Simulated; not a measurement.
Ge2H6OS, SMILES [OH][GeH2][GeH2][SH], a ladder of methods at one geometry

With the DFT code, driven from Python.

`ge2h6os.xyz`
```text
10

O    -1.82900    0.65190    0.85560
Ge   -0.57340    1.15240   -0.28810
Ge    0.75980   -0.75680   -0.75830
S     1.71370   -1.51570    1.15540
H    -1.40310    0.38810    1.64250
H    -1.18780    1.69310   -1.61060
H     0.32890    2.26750    0.35730
H    -0.03510   -1.84350   -1.41230
H     1.94830   -0.34010   -1.65870
H     0.36070   -1.74810    1.72020
```

Run as a notebook:

In [1]:
```python
import dft as az
```

In [2]:
```python
system = az.Crystal.molecule_from_extxyz('ge2h6os.xyz')
```

In [3]:
```python
base = system.calculation().basis(gaussian='def2-SVP')
```

In [4]:
```python
methods = ['mp2', 'ccsd', 'ccsd_t']
reports = [base.correlation(m).run().report for m in methods]
print(f'Hartree-Fock reference {reports[0]["reference_energy_ev"] / 27.211386246:.6f} Ha')
best = reports[-1]['free_energy_ev'] - reports[-1]['reference_energy_ev']
for method, each in zip(methods, reports):
    gained = each['free_energy_ev'] - each['reference_energy_ev']
    print(f'{method:8s} total {each["free_energy_ev"] / 27.211386246:.6f} Ha  correlation {gained:9.4f} eV  ({100 * gained / best:.1f} % of the last)')
```
```text
Hartree-Fock reference -4625.936067 Ha
mp2      total -4626.722199 Ha  correlation  -21.3917 eV  (93.5 % of the last)
ccsd     total -4626.754526 Ha  correlation  -22.2714 eV  (97.3 % of the last)
ccsd_t   total -4626.777256 Ha  correlation  -22.8899 eV  (100.0 % of the last)
```

Notes:
- Total energies depend on the basis set; only differences at equal settings carry meaning.
- The geometry is a force-field or estimated start, not a minimum of this method, and the basis set is short of its limit. A lower total doesn't mark the better method: functionals have no common bound, and MP2 and coupled cluster aren't variational.
- Inner cores stay frozen; a filled d shell under the valence of the heavier atoms is correlated with it.
- Wall time of the script: 63 s on 1 thread of AMD EPYC 7B13 (Zen 3) (shared host), peak memory 0.76 GiB.
